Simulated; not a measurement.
# MgTiB4: what a guessed cell relaxes into, part 3 of 3

Aim: relax a trial structure of MgTiB4 and see where it ends.

DFT PBE, scalar-relativistic, plane waves, PAW.

## (4) Spin check on a coarse mesh

input.yaml

```yaml
crystal:
  lattice:
    - [3.0157191289, 0.0, 0.0]
    - [-1.5078595644, 2.6116893763, 0.0]
    - [0.0, 0.0, 7.9920248108]
  atoms:
    - { symbol: Mg, position: [0.3333333333, 0.6666666667, 0.0] }
    - { symbol: Ti, position: [0.0, 0.0, 0.5], spin: 1.0 }
    - { symbol: B, position: [0.0, 0.0, 0.766723346] }
    - { symbol: B, position: [0.0, 0.0, 0.233276654] }
    - { symbol: B, position: [0.3333333333, 0.6666666667, 0.285520411] }
    - { symbol: B, position: [0.3333333333, 0.6666666667, 0.714479589] }
basis:
  ecutwfc: 420
kpoints:
  mp_grid: { grid: [6, 6, 2] }
hamiltonian:
  xc: pbe
scf:
  occupations: { method: gaussian, width: 0.1 }
  lower_state_search: "off"
output:
  forces: true
  stress: true
  eigenvalues: true
  populations: true
magnetization:
  spin_polarized: true
```

The run is started by

```sh
$ dft run input.yaml --threads 1 --pin off --max-ram 2560MiB --backend cpu --events-out ev --progress --plain --runs-dir out
```

Log (excerpt; [...] marks lines left out):

```text
[...]
SCF converged after 17 iterations
Magnetization: -0.0000 μB (17.0000 up, 17.0000 down)
Absolute magnetization: 0.0000 μB (∫|ρ↑−ρ↓|, with the PAW one-centre terms)
Spin contamination: 0.0000 ħ² per cell (⟨S²⟩ above its minimum at these occupations)
[...]
        0.000000      -0.000000       0.046945
  P = ⅓ Tr σ = -0.0233 GPa (-0.233 kbar)
--- Band table (eV; the first three rows and the last of 28) ---
[... band rows left out ...]
[...]
--- Löwdin populations: 6 sites ---
  site symbol       q [e]    m [muB]
     0     Mg      8.4833     0.0000
     1     Ti     11.1547     0.0000
     2      B      3.5857    -0.0000
     3      B      3.5857    -0.0000
     4      B      3.4958     0.0000
     5      B      3.4958     0.0000
  spilling = 0.005849 (of n_electrons = 34.000000)
```

It took 16 s on 1 thread of Intel Xeon at 2.50GHz (Skylake/Cascade Lake), shared host; peak memory 0.38 GiB.

By site:

```csv
atom,Löwdin electrons
Mg1,8.48
Ti2,11.15
B3,3.59
B4,3.59
B5,3.50
B6,3.50
```

The Löwdin counts miss 0.20 of the 34 electrons, which the atomic orbitals do not span, so they are no charges.

The same cell is solved with trial moments on Ti. The largest site moment that stays is 0.00 μB and the cell's total 0.00 μB. The workflow keeps spin only above 0.25 μB on a site, so the next run goes without spin.

## (5) Final relaxation

The end of the coarse run is made exact in the group found at a tolerance of 0.06 Å and reduced to its primitive cell.

input.yaml

```yaml
crystal:
  lattice:
    - [3.0157191289, 0.0, 0.0]
    - [-1.5078595644, 2.6116893763, 0.0]
    - [0.0, 0.0, 7.9920248108]
  atoms:
    - { symbol: Mg, position: [0.3333333333, 0.6666666667, 0.0] }
    - { symbol: Ti, position: [0.0, 0.0, 0.5] }
    - { symbol: B, position: [0.0, 0.0, 0.766723346] }
    - { symbol: B, position: [0.0, 0.0, 0.233276654] }
    - { symbol: B, position: [0.3333333333, 0.6666666667, 0.285520411] }
    - { symbol: B, position: [0.3333333333, 0.6666666667, 0.714479589] }
basis:
  ecutwfc: 420
kpoints:
  mp_grid: { grid: [12, 12, 6] }
hamiltonian:
  xc: pbe
scf:
  occupations: { method: gaussian, width: 0.1 }
output:
  forces: true
  stress: true
  eigenvalues: true
relax:
  adjacent_minimum: "off"
  f_tol: 0.01
  max_steps: 80
  cell: { stress_tol: 0.05 }
```

The run is started by

```sh
$ dft run input.yaml --threads 1 --pin off --max-ram 2560MiB --backend cpu --events-out ev --progress --plain --runs-dir out
```

Log:

```text
Warning: RAYON_NUM_THREADS=1 ignored (pool sized by the plan → 1); use --threads N
[... 10 set-up lines as earlier in the session ...]
Crystal: 6 atoms, lattice volume = 62.946 Å³
Basis set: ecut = 420 eV, 1191 PW (Γ), exchange–correlation on 48×48×108 points (8 copies of the dense FFT grid, shifted against one another)
Bands: 23, of which v1, the nominal top of the filled ones, is band 17 counted from 1 (16 counted from 0)
[... 1 set-up line as earlier in the session ...]
Space group: P-6m2 (ITA 187), of the structure as read, at distance tolerance 4.0e-5 Å
k-points: 76 of 864 (time reversal used)
[... 10 set-up lines as earlier in the session ...]
SCF iter   1: F=—  HF=-5046.926683 eV  |F-HF|=—  |Δ(HF+E_count)|=         —  Δρ=7.38e-3  dr2=3.07e-2  ethr=1.77e-3  ⟨swp⟩=5.7  Hψ=8277  notcnv=0
preconditioner: auto → Kerker (q_TF=auto, 2.462 Å⁻¹)  [metal: Δε(μ)=0.018 eV  Ē_g=6.844 eV  σ=0.100 eV  W_gap=0.10  n_scr=12 (ndim 8)  ℏωp=19.9 eV  f_vac=0.000  D(μ)=2.40/eV (n_scr^D=24)]
SCF iter   2: F=—  HF=-5046.922401 eV  |F-HF|=—  |Δ(HF+E_count)|=   4.28e-3  Δρ=4.18e-3  dr2=1.03e-2  ethr=9.02e-5  ⟨swp⟩=1.4  Hψ=2404  notcnv=0  defer=1
SCF iter   3: F=—  HF=-5046.921030 eV  |F-HF|=—  |Δ(HF+E_count)|=   1.37e-3  Δρ=8.36e-4  dr2=6.44e-4  ethr=3.03e-5  ⟨swp⟩=2.1  Hψ=1989  notcnv=0  defer=1
SCF iter   4: F=—  HF=-5046.920987 eV  |F-HF|=—  |Δ(HF+E_count)|=   4.31e-5  Δρ=1.81e-4  dr2=7.46e-5  ethr=1.89e-6  ⟨swp⟩=2.7  Hψ=2699  notcnv=0  defer=1
SCF iter   5: F=—  HF=-5046.920983 eV  |F-HF|=—  |Δ(HF+E_count)|=   4.12e-6  Δρ=4.38e-5  dr2=3.51e-6  ethr=2.19e-7  ⟨swp⟩=1.6  Hψ=2354  notcnv=0  defer=7
SCF iter   6: F=—  HF=-5046.920982 eV  |F-HF|=—  |Δ(HF+E_count)|=   6.77e-7  Δρ=1.74e-5  dr2=3.58e-7  ethr=1.03e-8  ⟨swp⟩=2.1  Hψ=2720  notcnv=0  defer=7
SCF iter   7: F=-5046.920982 eV  HF=-5046.920982 eV  |F-HF|=3.91e-8  |Δ(HF+E_count)|=   2.98e-8  Δρ=4.58e-6  dr2=5.02e-8  ethr=2.94e-10  ⟨swp⟩=7.6  Hψ=6746  notcnv=0
SCF 1 converged in 7 iterations: F = -5046.920982 eV  dr2 = 5.02e-8
relax step   1: F+E_penalty+E_count = -5046.92098223 eV  Δ(F+E_penalty+E_count) = +0.000e0 eV  max|allowed force component| = 9.308e-2 eV/Å  Δτ_max = 0.0000 Å  P = +0.029 GPa  Ω = 62.946 Å³  (7 SCF iters, dr2 threshold 1.00e-7 eV, accepted)
Crystal: 6 atoms, lattice volume = 63.061 Å³
Basis set: ecut = 420 eV, 1215 PW (Γ), exchange–correlation on 48×48×108 points (8 copies of the dense FFT grid, shifted against one another)
[... 2 set-up lines as earlier in the session ...]
iter 1 solved again at ethr=2.36e-6 eV; its pass at ethr=3.10e-3 eV (dr2=8.01e-4 eV) is discarded
SCF iter   1: F=—  HF=-5046.924322 eV  |F-HF|=—  |Δ(HF+E_count)|=         —  Δρ=9.68e-4  dr2=9.17e-4  ethr=2.36e-6  ⟨swp⟩=2.0  Hψ=9052  notcnv=0
preconditioner: auto → Kerker (q_TF=auto, 2.461 Å⁻¹)  [metal: Δε(μ)=0.038 eV  Ē_g=6.872 eV  σ=0.100 eV  W_gap=0.21  n_scr=12 (ndim 8)  ℏωp=19.8 eV  f_vac=0.000  D(μ)=2.62/eV (n_scr^D=24)]
SCF iter   2: F=—  HF=-5046.924148 eV  |F-HF|=—  |Δ(HF+E_count)|=   1.74e-4  Δρ=5.30e-4  dr2=3.26e-4  ethr=2.36e-6  ⟨swp⟩=1.0  Hψ=1748  notcnv=0
SCF iter   3: F=—  HF=-5046.924057 eV  |F-HF|=—  |Δ(HF+E_count)|=   9.04e-5  Δρ=8.19e-5  dr2=1.05e-5  ethr=9.59e-7  ⟨swp⟩=2.5  Hψ=2439  notcnv=0
SCF iter   4: F=—  HF=-5046.924054 eV  |F-HF|=—  |Δ(HF+E_count)|=   2.80e-6  Δρ=2.45e-5  dr2=7.34e-7  ethr=3.10e-8  ⟨swp⟩=2.1  Hψ=2346  notcnv=0
iter 5 did not close the SCF: its close was put off for the readings that it lacked (scf_convergence_deferred on its scf_iter line)
SCF iter   5: F=-5046.924054 eV  HF=-5046.924054 eV  |F-HF|=3.70e-8  |Δ(HF+E_count)|=   1.56e-7  Δρ=5.53e-6  dr2=5.46e-8  ethr=2.16e-9  ⟨swp⟩=2.1  Hψ=2318  notcnv=0
SCF iter   6: F=-5046.924054 eV  HF=-5046.924054 eV  |F-HF|=2.78e-9  |Δ(HF+E_count)|=   7.24e-9  Δρ=1.85e-6  dr2=4.69e-9  ethr=1.61e-10  ⟨swp⟩=2.8  Hψ=6140  notcnv=0
SCF 2 converged in 6 iterations: F = -5046.924054 eV  dr2 = 4.69e-9
relax step   2: F+E_penalty+E_count = -5046.92405433 eV  Δ(F+E_penalty+E_count) = -3.072e-3 eV  max|allowed force component| = 2.688e-2 eV/Å  Δτ_max = 0.0024 Å  P = -0.080 GPa  Ω = 63.061 Å³  energy of the carried Pulay correction = -1.125e-4 eV  (6 SCF iters, dr2 threshold 6.00e-7 eV, accepted)
Crystal: 6 atoms, lattice volume = 63.043 Å³
iter 1 solved again at ethr=1.36e-6 eV; its pass at ethr=3.10e-3 eV (dr2=4.62e-4 eV) is discarded
SCF iter   1: F=—  HF=-5046.924320 eV  |F-HF|=—  |Δ(HF+E_count)|=         —  Δρ=4.45e-4  dr2=4.71e-4  ethr=1.36e-6  ⟨swp⟩=1.0  Hψ=7302  notcnv=0
preconditioner: auto → Kerker (q_TF=auto, 2.461 Å⁻¹)  [metal: Δε(μ)=0.037 eV  Ē_g=6.876 eV  σ=0.100 eV  W_gap=0.21  n_scr=12 (ndim 8)  ℏωp=19.8 eV  f_vac=0.000  D(μ)=2.69/eV (n_scr^D=24)]
SCF iter   2: F=—  HF=-5046.924271 eV  |F-HF|=—  |Δ(HF+E_count)|=   4.92e-5  Δρ=2.51e-4  dr2=1.69e-4  ethr=1.36e-6  ⟨swp⟩=1.0  Hψ=1748  notcnv=0
SCF iter   3: F=—  HF=-5046.924244 eV  |F-HF|=—  |Δ(HF+E_count)|=   2.65e-5  Δρ=3.74e-5  dr2=2.09e-6  ethr=4.97e-7  ⟨swp⟩=1.9  Hψ=1966  notcnv=0
iter 4 did not close the SCF: its close was put off for the readings that it lacked (scf_convergence_deferred on its scf_iter line)
SCF iter   4: F=-5046.924244 eV  HF=-5046.924244 eV  |F-HF|=1.32e-7  |Δ(HF+E_count)|=   2.78e-7  Δρ=1.14e-5  dr2=1.94e-7  ethr=6.16e-9  ⟨swp⟩=2.2  Hψ=2469  notcnv=0
iter 5 did not close the SCF: its close was put off for the readings that it lacked (scf_convergence_deferred on its scf_iter line)
SCF iter   5: F=-5046.924244 eV  HF=-5046.924244 eV  |F-HF|=8.57e-9  |Δ(HF+E_count)|=   4.57e-8  Δρ=2.75e-6  dr2=1.18e-8  ethr=5.71e-10  ⟨swp⟩=2.0  Hψ=2375  notcnv=0
SCF iter   6: F=-5046.924244 eV  HF=-5046.924244 eV  |F-HF|=1.70e-10  |Δ(HF+E_count)|=   1.14e-9  Δρ=8.81e-7  dr2=5.92e-10  ethr=3.48e-11  ⟨swp⟩=2.3  Hψ=5549  notcnv=0
SCF 3 converged in 6 iterations: F = -5046.924244 eV  dr2 = 5.92e-10
relax step   3: F+E_penalty+E_count = -5046.92424391 eV  Δ(F+E_penalty+E_count) = -1.896e-4 eV  max|allowed force component| = 6.671e-4 eV/Å  Δτ_max = 0.0017 Å  P = +0.031 GPa  Ω = 63.043 Å³  energy of the carried Pulay correction = -9.451e-5 eV  (6 SCF iters, dr2 threshold 5.82e-7 eV, accepted)
Initial wavefunctions: pseudopotential atomic-orbital guess (no wavefunctions were taken with the density)
iter 1 solved again at ethr=7.06e-8 eV; its pass at ethr=3.10e-3 eV (dr2=2.40e-5 eV) is discarded
SCF iter   1: F=—  HF=-5046.924368 eV  |F-HF|=—  |Δ(HF+E_count)|=         —  Δρ=5.61e-5  dr2=5.22e-8  ethr=7.06e-8  ⟨swp⟩=3.2  Hψ=12691  notcnv=0
preconditioner: auto → Kerker (q_TF=auto, 2.461 Å⁻¹)  [metal: Δε(μ)=0.038 eV  Ē_g=6.875 eV  σ=0.100 eV  W_gap=0.21  n_scr=12 (ndim 8)  ℏωp=19.8 eV  f_vac=0.000  D(μ)=2.67/eV (n_scr^D=24)]
SCF iter   2: F=—  HF=-5046.924372 eV  |F-HF|=—  |Δ(HF+E_count)|=   3.53e-6  Δρ=2.85e-5  dr2=1.35e-8  ethr=1.54e-10  ⟨swp⟩=2.5  Hψ=3138  notcnv=0
SCF iter   3: F=—  HF=-5046.924374 eV  |F-HF|=—  |Δ(HF+E_count)|=   1.97e-6  Δρ=1.15e-6  dr2=2.16e-10  ethr=3.98e-11  ⟨swp⟩=2.3  Hψ=2580  notcnv=0
SCF iter   4: F=—  HF=-5046.924374 eV  |F-HF|=—  |Δ(HF+E_count)|=   1.29e-9  Δρ=4.36e-7  dr2=7.24e-11  ethr=1.00e-12  ⟨swp⟩=2.0  Hψ=2256  notcnv=0
iter 5 did not close the SCF: its close was put off for the readings that it lacked (scf_convergence_deferred on its scf_iter line)
SCF iter   5: F=-5046.924374 eV  HF=-5046.924374 eV  |F-HF|=9.09e-13  |Δ(HF+E_count)|=  9.28e-11  Δρ=1.56e-7  dr2=2.04e-11  ethr=1.00e-12  ⟨swp⟩=1.0  Hψ=1748  notcnv=0
iter 6 did not close the SCF: its close was put off for the readings that it lacked (scf_convergence_deferred on its scf_iter line)
SCF iter   6: F=-5046.924374 eV  HF=-5046.924374 eV  |F-HF|=9.09e-13  |Δ(HF+E_count)|=  9.09e-12  Δρ=2.37e-8  dr2=1.24e-12  ethr=1.00e-12  ⟨swp⟩=1.0  Hψ=1748  notcnv=0
iter 7 did not close the SCF: its close was put off for the readings that it lacked (scf_convergence_deferred on its scf_iter line)
SCF iter   7: F=-5046.924374 eV  HF=-5046.924374 eV  |F-HF|=0.00e0  |Δ(HF+E_count)|=    0.00e0  Δρ=6.58e-9  dr2=4.05e-14  ethr=1.00e-12  ⟨swp⟩=1.0  Hψ=1748  notcnv=0
iter 8 did not close the SCF: its close was put off for the readings that it lacked (scf_convergence_deferred on its scf_iter line)
SCF iter   8: F=-5046.924374 eV  HF=-5046.924374 eV  |F-HF|=0.00e0  |Δ(HF+E_count)|=    0.00e0  Δρ=3.89e-9  dr2=4.57e-15  ethr=1.00e-12  ⟨swp⟩=1.0  Hψ=1748  notcnv=0
SCF iter   9: F=-5046.924374 eV  HF=-5046.924374 eV  |F-HF|=9.09e-13  |Δ(HF+E_count)|=    0.00e0  Δρ=1.04e-9  dr2=3.25e-16  ethr=1.00e-12  ⟨swp⟩=2.7  Hψ=4508  notcnv=0
SCF 4 converged in 9 iterations: F = -5046.924374 eV  dr2 = 3.25e-16
relax step   4: F+E_penalty+E_count = -5046.92437378 eV  Δ(F+E_penalty+E_count) = -1.299e-4 eV  max|allowed force component| = 7.635e-4 eV/Å  Δτ_max = 0.0000 Å  P = +0.033 GPa  Ω = 63.043 Å³  stress off target by 3.56e-2 GPa  SCF on the basis re-selected at this cell (its energy is not comparable with the rows above)  (9 SCF iters)
basis re-selected at this cell: Δ(F+E_penalty+E_count) = -1.299e-4 eV, ΔP = +0.002 GPa vs the last step (what re-selecting the basis moved, of the pressure what is left beyond the Pulay correction that the steps carried, after the strain that the cell walked since its last selection, with what the two solves' SCF thresholds leave and, on support functions, any second-order correction that the steps lacked; it is no measure of the basis error at this ecutwfc). This SCF's stress stands 3.56e-2 GPa from its target on what of the cell is left free (relax.cell.stress_tol is 5.00e-2 GPa) and its largest allowed force component is 7.63e-4 eV/Å (relax.f_tol is 1.00e-2 eV/Å): within both
SCF converged after 9 iterations
Free energy (F): -5046.924374 eV
Harris-Foulkes:  -5046.924374 eV  (|F-HF|=9.09e-13)
Internal energy: -5046.911027 eV  (E = F + TS)
E sigma→0 (E₀):  -5046.917700 eV
Entropy (-TS):   -0.013347 eV (-2.225 meV/atom)
Fermi energy:    9.676098 eV
--- Per-component energies (eV) ---
  E_band       = -457.483242
  E_kinetic    = 540.385140
  E_local      = -2603.221336  (includes V_loc(G=0)·N_el)
  E_nonlocal   = 149.890914
  E_hartree    = 987.583688
  E_xc         = -255.053138
  E_vxc        = -312.104994  (∫ρ·V_xc dr)
  E_paw        = -1653.394055  (= ΣΔE_a)
  E_vpaw       = -207.600437  (= ΣTr[D̂ρ^β])
  E_aug_tail   = 0.000095  (compensation charges beyond the density's cutoff)
  E_ewald      = -2213.102334
  E_smearing   = -0.013347  (= −TS)
  E_closure    = -0.000000  (closes the sum)
  Σ components = -5046.924374   (vs F -5046.924374, Δ=0.00e0)
--- Forces (eV/Å), atoms counted from 1 ---
  atom   1  Mg    -0.00000000     0.00000000    -0.00000000
  atom   2  Ti     0.00000000    -0.00000000     0.00000000
  atom   3  B     -0.00000000     0.00000000    -0.00076347
  atom   4  B     -0.00000000     0.00000000     0.00076347
  atom   5  B      0.00000000    -0.00000000     0.00022775
  atom   6  B      0.00000000    -0.00000000    -0.00022775
  max |Σ_I F_I| component: 4.39e-17 eV/Å
--- Stress (GPa, compression-positive) ---
        0.035596      -0.000000      -0.000000
       -0.000000       0.035596      -0.000000
       -0.000000      -0.000000       0.026881
  P = ⅓ Tr σ = 0.0327 GPa (0.327 kbar)
--- Band table (eV; the first three rows and the last of 76) ---
  k-point 0: bands = ["-65.4744", "-46.7815", "-32.2354", "-32.2354", "-32.1709", "-22.9620", "-22.9597", "-22.9597", "-2.0278", "-1.0531", "2.8667", "6.4639", "7.2177", "9.9610", "9.9610", "9.9911", "9.9911", "11.2937", "11.6474", "11.6474", "13.4835", "13.4835", "16.3528"]
  k-point 1: bands = ["-65.4744", "-46.7815", "-32.2354", "-32.2354", "-32.1709", "-22.9620", "-22.9597", "-22.9597", "-1.9801", "-1.1419", "3.0535", "5.9308", "7.5960", "9.9563", "9.9563", "9.9931", "9.9931", "11.3652", "11.6569", "11.6569", "13.4770", "13.4770", "16.3351"]
  k-point 2: bands = ["-65.4744", "-46.7815", "-32.2354", "-32.2354", "-32.1709", "-22.9620", "-22.9597", "-22.9597", "-1.8445", "-1.3539", "3.5576", "5.0983", "7.9786", "9.9482", "9.9482", "9.9959", "9.9959", "11.5198", "11.6759", "11.6759", "13.4638", "13.4638", "16.2924"]
  k-point 75: bands = ["-65.4695", "-46.7223", "-32.2684", "-32.2676", "-32.1634", "-23.2200", "-23.2095", "-22.8862", "3.0616", "3.0974", "3.3152", "3.6154", "4.6355", "5.1293", "7.9813", "8.5132", "8.8770", "9.6035", "10.3312", "10.4839", "13.7893", "13.8113", "13.8866"]
--- Relaxed structure (3 steps of the walk, 3 accepted, 1 SCFs on fresh bases) ---
  F+E_penalty+E_count = -5046.92437378 eV   max|allowed force component| = 7.635e-4 eV/Å   (the final SCF, on the basis selected at the relaxed cell)
  cell:  # Å, volume = 63.0427 Å³
    - [3.02486080747466, -2.8955037892126298e-11, -2.516921580699057e-19]
    - [-1.5124304037122542, 2.619606302199443, 1.2584607903286636e-19]
    - [-6.670150256050334e-19, 3.2244797273217476e-35, 7.955977187350816]
  atoms:
    - { symbol: Mg, position: [0.3333333333333333, 0.6666666666666666, 9.044034089420151e-21] }
    - { symbol: Ti, position: [3.009265538105056e-33, -3.700743415524894e-17, 0.5000000000000001] }
    - { symbol: B, position: [-2.37823185272452e-20, -3.700743415524921e-17, 0.7662383599136775] }
    - { symbol: B, position: [2.378231852724505e-20, -3.7007434155248684e-17, 0.23376164008632264] }
    - { symbol: B, position: [0.3333333333333333, 0.6666666666666666, 0.2857311651170952] }
    - { symbol: B, position: [0.3333333333333333, 0.6666666666666666, 0.714268834882905] }
```

It took 92 s on 1 thread of Intel Xeon at 2.50GHz (Skylake/Cascade Lake), shared host; peak memory 0.46 GiB.

Relaxation path:

```csv
step,energy from step 1 (eV/cell),largest force component (eV/Å),pressure (GPa),volume (Å³)
1,0.0000,0.0931,0.03,62.95
2,-0.0031,0.0269,-0.08,63.06
3,-0.0033,0.0007,0.03,63.04
4,-0.0034,0.0008,0.03,63.04
```

Step 1 is the start. Step 4 repeats the geometry before it on a plane-wave basis chosen anew for that cell, so its energy need not be comparable with the rows above.

|  | before | after | change |
| --- | --- | --- | --- |
| a (Å) | 3.016 | 3.025 | +0.3 % |
| b (Å) | 3.016 | 3.025 | +0.3 % |
| c (Å) | 7.992 | 7.956 | -0.5 % |
| volume (Å³/atom) | 10.49 | 10.51 | +0.2 % |
| shortest distance (Å) | 1.790 | 1.795 | +0.2 % |
| space group (0.01 Å) | P-6m2 | P-6m2 | same |

The run keeps the 12 symmetry operations of the start, so it could not have lowered the symmetry.

## (6) Changing settings: hubbard.sites [{species: Ti, l: d, u_eff: 4.0}], hubbard.double_counting fll

input.yaml

```yaml
crystal:
  lattice:
    - [3.0248608075, 0.0, 0.0]
    - [-1.5124304037, 2.6196063022, 0.0]
    - [0.0, 0.0, 7.9559771874]
  atoms:
    - { symbol: Mg, position: [0.3333333333, 0.6666666667, 0.0] }
    - { symbol: Ti, position: [0.0, 0.0, 0.5] }
    - { symbol: B, position: [0.0, 0.0, 0.7662383599] }
    - { symbol: B, position: [0.0, 0.0, 0.2337616401] }
    - { symbol: B, position: [0.3333333333, 0.6666666667, 0.2857311651] }
    - { symbol: B, position: [0.3333333333, 0.6666666667, 0.7142688349] }
basis:
  ecutwfc: 420
kpoints:
  mp_grid: { grid: [12, 12, 6] }
hamiltonian:
  xc: pbe
  hubbard: { sites: [{ species: Ti, l: d, u_eff: 4.0 }], double_counting: fll }
scf:
  occupations: { method: gaussian, width: 0.1 }
output:
  forces: true
  eigenvalues: true
  stress: true
```

The run is started by

```sh
$ dft run input.yaml --threads 1 --pin off --max-ram 2560MiB --backend cpu --events-out ev --progress --plain --runs-dir out
```

Log (excerpt; [...] marks lines left out):

```text
Warning: RAYON_NUM_THREADS=1 ignored (pool sized by the plan → 1); use --threads N
Mg: projections on atomic orbitals take those of the free atom [He] 2s2 2p6 3s2, of charge +0.00 (hamiltonian.pseudopotentials.projection_atoms); the dataset's partial waves leave at most 2.0e-8 of an orbital's norm unspanned inside its sphere
[...]
  atom   4  B      0.00000000    -0.00000000     0.20708818
  atom   5  B     -0.00000000     0.00000000    -0.35843865
  atom   6  B     -0.00000000     0.00000000     0.35843865
[...]
--- Stress (GPa, compression-positive) ---
        3.081808      -0.000000      -0.000000
       -0.000000       3.081808      -0.000000
       -0.000000      -0.000000      -0.524648
  P = ⅓ Tr σ = 1.8797 GPa (18.797 kbar)
--- Band table (eV; the first three rows and the last of 76) ---
[... band rows left out ...]
[...]
Occupation matrices written to <dir>
```

Run time: 36 s. Hardware: 1 thread of Intel Xeon at 2.50GHz (Skylake/Cascade Lake), shared host; peak memory 0.51 GiB.

```csv
run,ending,energy change,pressure (GPa),gap (eV),force (eV/Å),cycles,time
step 5,converged,0,0.0,0.00,0.00,-,92 s
variant,converged,+636.8 meV/atom (Hubbard term changed: no physical gain or loss),1.9,0.00,0.36,10,36 s
```

Changing the Hubbard U and double counting of the Hubbard term moves the energy by +636.8 meV/atom, and the pressure goes from 0.0 to 1.9 GPa and the largest force goes from 0.00 to 0.36 eV/Å. The U term adds an energy of its own, so the shift says nothing about which run is better.

## (7) Results

This closing draws on all 3 parts. Changes of volume or cell count from the first structure of part 1.

| quantity | value |
| --- | --- |
| symmetry at the end (tolerance 0.05 Å) | space group P-6m2 (No. 187) |
| conventional cell | a = 3.025 Å, b = 3.025 Å, c = 7.956 Å, α = 90.00°, β = 90.00°, γ = 120.00° |
| volume | 10.51 Å³/atom |
| energy over the elements | +0.03 eV/atom |
| gap on the mesh | none (metal) |

The space group P-6m2 (No. 187) is kept, and the volume per atom shrinks by 10.0 % from the first guess. The formation energy of this structure is too near zero to say whether it is bound against the elements. No finished test with a distortion of lower symmetry is shown, so the end may be a saddle point. Other magnetic orders were not searched.
